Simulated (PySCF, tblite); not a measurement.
**CH5N2SeSi2 radical: geometry, infrared bands and EPR parameters**

What infrared bands and EPR parameters should CH5N2SeSi2 radical (`N#C[Se][Si@@H](N)[SiH2]`) show?

Programs: tblite 0.8.0 and PySCF 2.14.0, with density-fitted response routines of our own. Each step states its level of theory. These are calculated values for one molecule in the gas phase, unless marked as measured. Atoms count from 0, in the outputs and in this text.

**1. The molecule as given**

11 atoms, charge 0, multiplicity 2; geometry from: force field or distance geometry start.

Bonds of the start (Å): N0–C1 1.17, C1–Se2 1.88, Se2–Si3 2.29, Si3–N4 1.81, Si3–Si5 2.23, Si3–H6 1.47, N4–H7 1.04, N4–H8 1.05, Si5–H9 1.46, Si5–H10 1.47.

**2. Geometry optimisation with GFN2-xTB**

The job: settings as JSON, then the geometry in Å.

```
{"job": {"kind": "relax", "xc": "GFN2-xTB", "basis": "xTB"}, "charge": 0, "multiplicity": 2}
N      2.807200    -0.401800     0.626800
C      2.080300    -0.562900    -0.277400
Se     0.926800    -0.845900    -1.728600
Si    -0.884100    -0.157600    -0.508600
N     -1.086400    -1.230100     0.932800
Si    -0.604800     1.946800     0.168800
H     -2.089500    -0.240300    -1.339800
H     -1.096600    -2.205100     0.573200
H     -0.216400    -1.135500     1.505300
H     -0.423300     2.808500    -1.001200
H      0.592200     2.026500     1.022700
```

Run with:

```
OMP_NUM_THREADS=1 python probes_run.py task.json out
```

One launch serves the whole session: the jobs run in the order shown.

What it wrote:

```text
step      E/eV     max force
  0    -464.87550    2.864
  1    -464.95022    6.462
  2    -465.15630    0.928
  3    -465.18705    0.644
  4    -465.24247    0.666
  5    -465.26191    0.623
  6    -465.30177    0.446
  7    -465.31311    0.347
  8    -465.32728    0.299
  9    -465.34312    0.496
 10    -465.36221    0.534
 11    -465.37601    0.292
 12    -465.38525    0.303
 13    -465.39112    0.337
 14    -465.39570    0.260
 15    -465.39876    0.138
 16    -465.40071    0.126
 17    -465.40242    0.157
 18    -465.40433    0.167
 19    -465.40598    0.116
 20    -465.40719    0.094
 21    -465.40830    0.084
 22    -465.40957    0.097
 23    -465.41086    0.089
 24    -465.41184    0.075
 25    -465.41248    0.071
 26    -465.41298    0.071
 27    -465.41360    0.081
 28    -465.41443    0.103
 29    -465.41532    0.095
 30    -465.41602    0.064
 31    -465.41654    0.063
 32    -465.41704    0.081
 33    -465.41765    0.091
 34    -465.41822    0.074
 35    -465.41859    0.056
 36    -465.41884    0.058
 37    -465.41914    0.051
 38    -465.41953    0.062
 39    -465.41991    0.056
 40    -465.42013    0.035
 41    -465.42027    0.034
 42    -465.42043    0.037
 43    -465.42068    0.048
 44    -465.42096    0.046
 45    -465.42113    0.033
 46    -465.42121    0.022
 47    -465.42125    0.026
 48    -465.42133    0.035
 49    -465.42146    0.041
 50    -465.42159    0.032
 51    -465.42167    0.021
 52    -465.42172    0.022
 53    -465.42176    0.022
 54    -465.42183    0.038
 55    -465.42199    0.058
 56    -465.42228    0.074
 57    -465.42263    0.073
 58    -465.42291    0.057
 59    -465.42311    0.035
 60    -465.42328    0.048
 61    -465.42354    0.069
 62    -465.42400    0.090
 63    -465.42461    0.103
 64    -465.42523    0.073
 65    -465.42584    0.084
 66    -465.42655    0.109
 67    -465.42723    0.168
 68    -465.42838    0.103
 69    -465.43109    0.087
 70    -465.43329    0.170
 71    -465.43428    0.094
 72    -465.42969    0.421
 73    -465.43557    0.065
 74    -465.43586    0.038
 75    -465.43625    0.096
 76    -465.43665    0.090
 77    -465.43821    0.120
 78    -465.44036    0.303
 79    -465.44484    0.108
 80    -465.44687    0.272
 81    -465.44880    0.092
 82    -465.45121    0.090
 83    -465.45353    0.235
 84    -465.45506    0.166
 85    -465.45735    0.132
 86    -465.45859    0.202
 87    -465.46013    0.122
 88    -465.46295    0.117
 89    -465.46511    0.182
 90    -465.46777    0.128
 91    -465.46934    0.130
 92    -465.46962    0.194
 93    -465.47094    0.073
 94    -465.47148    0.113
 95    -465.47220    0.077
 96    -465.47258    0.077
 97    -465.47276    0.057
 98    -465.47302    0.031
 99    -465.47335    0.059
100    -465.47368    0.057
101    -465.47386    0.037
102    -465.47395    0.022
103    -465.47400    0.020
104    -465.47406    0.021
105    -465.47419    0.036
106    -465.47440    0.031
107    -465.47469    0.056
108    -465.47489    0.026
109    -465.47495    0.023
110    -465.47499    0.022
111    -465.47507    0.022
112    -465.47523    0.024
113    -465.47548    0.024
114    -465.47572    0.019
115    -465.47582    0.012
116    -465.47584    0.011
117    -465.47584    0.011
118    -465.47585    0.010
119    -465.47590    0.011
120    -465.47595    0.017
121    -465.47607    0.025
122    -465.47619    0.025
123    -465.47629    0.020
124    -465.47634    0.013
125    -465.47635    0.008
```

Relaxation path: (not every step is listed)

```
step  energy from step 0 (eV)  largest force (eV/Å)
   0                   0.0000                2.8644
   1                  -0.0747                6.4620
   2                  -0.2808                0.9279
   3                  -0.3116                0.6435
   4                  -0.3670                0.6662
   5                  -0.3864                0.6231
   6                  -0.4263                0.4456
   7                  -0.4376                0.3471
   8                  -0.4518                0.2992
  19                  -0.5305                0.1160
  30                  -0.5405                0.0644
  41                  -0.5448                0.0335
  52                  -0.5462                0.0221
  63                  -0.5491                0.1026
  74                  -0.5604                0.0376
  85                  -0.5819                0.1324
  96                  -0.5971                0.0769
 107                  -0.5992                0.0555
 118                  -0.6003                0.0101
 120                  -0.6005                0.0175
 121                  -0.6006                0.0253
 122                  -0.6007                0.0247
 123                  -0.6008                0.0202
 124                  -0.6008                0.0126
 125                  -0.6009                0.0085
```

Distances of close pairs at the start and the end, largest changes first:

```
   bond  before (Å)  after (Å)  change (Å)
Se2–Si3       2.289      2.431      +0.142
 Si3–N4       1.808      1.719      -0.089
 C1–Se2       1.875      1.791      -0.084
Si3–Si5       2.228      2.286      +0.058
  N4–H8       1.046      1.009      -0.037
  N4–H7       1.039      1.008      -0.031
  N0–C1       1.171      1.151      -0.021
Si5–H10       1.473      1.466      -0.007
```

The final coordinates are the input of the step that follows.

**3. Vibrational analysis with GFN2-xTB**

The job: settings as JSON, then the geometry in Å.

```
{"job": {"kind": "ir", "xc": "GFN2-xTB", "basis": "xTB"}, "charge": 0, "multiplicity": 2}
N      2.652472    -0.732798     0.836705
C      2.127608    -0.815172    -0.183900
Se     1.245250    -0.934202    -1.738413
Si    -0.740664    -0.118763    -0.597048
N     -1.085823    -1.120980     0.756341
Si    -0.166275     1.928551     0.241959
H     -1.704098    -0.581229    -1.608118
H     -1.451303    -2.050659     0.618457
H     -0.464184    -1.114019     1.550587
H     -1.276106     2.838287     0.545616
H      0.868547     2.703654    -0.448150
```

What it wrote:

```text
mode    cm-1     km/mol
  1      18.9      1.25
  2      68.1      3.04
  3      89.3      1.74
  4     101.7      1.75
  5     148.9      2.05
  6     183.2     11.07
  7     203.6     17.86
  8     247.5     83.11
  9     348.4      8.58
 10     372.6      3.36
 11     391.1      7.68
 12     427.6     15.35
 13     480.6     12.72
 14     529.5    264.63
 15     551.4      6.24
 16     604.5    177.51
 17     690.6    173.49
 18     763.0    335.55
 19     823.3     72.71
 20     897.4    111.03
 21    1505.6     64.38
 22    2149.2    196.01
 23    2222.3    229.24
 24    2239.0    342.69
 25    2263.9    347.22
 26    3451.6     18.76
 27    3485.3      1.97
```

Which atoms move in the most intense modes:

```
cm⁻¹  km/mol                      atoms
 530   264.6  H8 35 %, H7 34 %, N4 23 %
 604   177.5                    H6 74 %
 691   173.5                    H6 86 %
 763   335.6          H10 45 %, H9 45 %
2149   196.0                    H6 96 %
2222   229.2                    H9 88 %
2239   342.7                   H10 87 %
2264   347.2           C1 57 %, N0 43 %
```

**4. EPR parameters: B3LYP/def2-TZVP-core+pcH-1**

Settings changed since step 3:

```diff
@@ -1,2 +1,2 @@
-{"job": {"kind": "ir", "xc": "GFN2-xTB", "basis": "xTB"}, "charge": 0, "multiplicity": 2}
+{"job": {"kind": "epr", "basis": "pcH-1"}, "charge": 0, "multiplicity": 2}
 N      2.652472    -0.732798     0.836705
```

Method: UKS B3LYP, def2-TZVP-core on Se, pcH-1 on C H N Si, non-relativistic, mean-field spin-orbit, GIAO.

What it wrote:

```text
UKS, coarse grid
  cycle   1  E = -3131.10194550  |g| = 1.52e+00
  cycle   2  E = -3130.74714435  |g| = 1.13e+00
  cycle   3  E = -3130.79555422  |g| = 9.98e-01
  cycle   4  E = -3131.20828367  |g| = 2.09e-01
  cycle   5  E = -3131.21967079  |g| = 1.00e-01
  cycle   6  E = -3131.22371246  |g| = 1.99e-02
  cycle   7  E = -3131.22385936  |g| = 3.58e-03
  cycle   8  E = -3131.22386581  |g| = 1.33e-03
  cycle   9  E = -3131.22386574  |g| = 3.25e-04
UKS, final grid
  cycle   1  E = -3131.22387435  |g| = 3.68e-04
  cycle   2  E = -3131.22387432  |g| = 4.93e-04
  cycle   3  E = -3131.22387441  |g| = 3.09e-05
  cycle   4  E = -3131.22387441  |g| = 3.95e-05
  cycle   5  E = -3131.22387441  |g| = 1.56e-05
E = -3131.22387441 Eh   <S^2> = 0.7525 (exact 0.7500)
g shifts (ppm)      1          2          3
  rmc          -125       -125       -125
  gc             25         31         20
  oz_so         624       2799       5430
  total         523       2706       5326
hyperfine (MHz)  atom isotope    a_iso     a_fc   dipolar eigenvalues
    0   14N       1.54       1.54     -0.82     -0.73      1.55
    1   13C      -1.25      -1.27     -0.81     -0.00      0.81
    2  77Se       0.71       1.01     -7.58     -4.66     12.25
    3  29Si     -17.27     -17.18    -11.11      3.41      7.69
    4   14N       1.77       1.78     -0.30     -0.08      0.38
    5  29Si    -395.16    -396.24   -173.30     85.76     87.54
    6    1H      50.33      50.31     -2.15     -0.74      2.89
    7    1H       0.24       0.24     -1.16     -0.77      1.94
    8    1H      -0.25      -0.25     -2.75     -1.54      4.29
    9    1H      -2.32      -2.33    -10.10      1.91      8.19
   10    1H       7.12       7.10    -10.00      2.09      7.91
```

Wall time 2.4 min (1 thread of Arm Neoverse V2, shared host); peak memory 1.2 GiB.

Principal g values 2.00284, 2.00503, 2.00764; g(iso) = 2.00517, against 2.00232 for a free electron.

Hyperfine couplings; where a row names several nuclei, a(iso) is their mean (it holds for fast rotation or exchange) and the dipolar term the largest among them:

```
 nuclei  isotope  a(iso) (MHz)  a(iso) (G, at g = 2.0023)  largest dipolar term (MHz)
    Si5     29Si        -395.2                     -141.0                      -173.3
     H6       1H          50.3                       18.0                         2.9
    Si3     29Si         -17.3                       -6.2                       -11.1
H9, H10       1H           2.4                        0.9                       -10.1
     N4      14N           1.8                        0.6                         0.4
     N0      14N           1.5                        0.6                         1.5
     C1      13C          -1.3                       -0.4                         0.8
    Se2     77Se           0.7                        0.3                        12.2
 H7, H8       1H           0.0                        0.0                         4.3
```

Mulliken spin populations:

```
atom  value (e)
  N0       0.01
  C1      -0.01
 Se2       0.00
 Si3       0.04
  N4       0.00
 Si5       0.95
  H6       0.03
  H7       0.00
  H8       0.00
  H9      -0.02
 H10      -0.01
```

In first order the couplings over 0.8 MHz of 1H, 14N give 54 distinct lines over 22.0 G, if the averaged nuclei exchange fast; the same motion can average rows kept apart here too.

Orbitals, density, ELF and potential are computed afterwards from the orbital file.

ELF in a plane through or near 4 of the atoms.

Ten even steps from ' ' (0.00) to '@' (1.00):
```
                                                        
                                                        
                            ..::::::..                  
                          ::==++**++==::..              
                        ..==++##**##**==::              
            ..::..      ..==**##++##**==::              
          ==**##++--..    --**%%%%%%**==..              
        ..++%%%%%%##**--    ::++**++--::                
          --**%%**++**##::    ......                    
          ..--..--++..####..                            
      ..++%%@@++::==..##**....==****--::                
    ..++@@@@@@@@%%==--++--::++##++##**++--              
    ..**@@@@@@@@@@++::::..==####**++@@@@##--            
      ::%%@@@@@@**..    ..++%%%%%%%%@@@@@@++            
        ..==**--          ==**##**++##%%##..            
                          ..::==--..::::..              
                                                        
                                                        
                                                        
                                                        
```
The map spans 11.1 Å across and 10.2 Å up, centred on the molecule. Atoms in the plane (x, y in Å): N4 (1.0, -1.2), Si5 (-1.9, 0.0), H7 (1.9, -1.7), H9 (-2.9, -1.0).

log10 of the density (e/Å³) in the same plane.

Ten even steps from ' ' (-4.0) to '@' (1.6):
```
                                                        
                          ..::::::::::..                
                        ..::----====----::              
                      ::--====++++++====--::            
          ....::::::::::==++**######**++==::..          
        ..::::------::--==++**##%%##**++==--..          
    ....::--==========--==++**######**++==--..          
    ..::--==++++++++++======++++**++++==--::..          
    ..::--==++********++++======++====----::            
  ..::::--==++**%%%%##**++++==========--::..            
  ..::--==++****##%%##**++++++******++==--::            
  ..::--==**####******++++++**##%%##**++==--..          
  ..::--==++******++++++++****##@@%%##**++--::          
    ::::--==++++====--====++**########**++--..          
    ....::--------::::::--====++++++++====::..          
        ....::::::....::::----======----::..            
                          ....::::::....                
                                                        
                                                        
                                                        
```
The map spans 11.1 Å across and 10.2 Å up, centred on the molecule. Atoms in the plane (x, y in Å): N4 (1.0, -1.2), Si5 (-1.9, 0.0), H7 (1.9, -1.7), H9 (-2.9, -1.0).

On the surface of density 0.002 e/bohr³ the electrostatic potential runs from -1.79 V near N0 to 1.87 V near H7.

The spin density lies nearest to Si5 64 %; H9, H10 about 10 % each; Si3 7 %.

**5. Outcome**

```
                                                                  quantity                    value
                                 strongest single infrared mode (GFN2-xTB)    2264 cm⁻¹, 347 km/mol
                                              zero-point energy (GFN2-xTB)            36.1 kcal/mol
                                                            g(iso) (B3LYP)                  2.00517
                                                                      ⟨S²⟩       0.752 (exact 0.75)
                                        largest a(iso) (averaged by class)  29Si on Si5, -395.2 MHz
potential on the surface of density 0.002 e/bohr³, 1st and 99th percentile       -1.79 V and 1.87 V
```

The optimisation took 125 steps and gained 0.601 eV; among the close pairs (by a distance rule), Se2–Si3 changed most, from 2.289 to 2.431 Å. No mode is imaginary among the 27: a minimum at this level. The strongest single mode, at 2264 cm⁻¹, moves mainly C1 and N0. GFN2-xTB is a fitted tight-binding method: band positions and strengths are rough. Its intensities can rank the bands wrongly. Si5 carries the largest spin population, 0.95 e. The isotropic g lies 2.9 ppt above the free-electron value. The hyperfine terms hold no scalar relativity, which the heavier nuclei need. These values are for one conformer; the search (at its own cheap level) found 2 more, at 0.32, 1.68 kcal/mol, and measured spectra average over such forms.
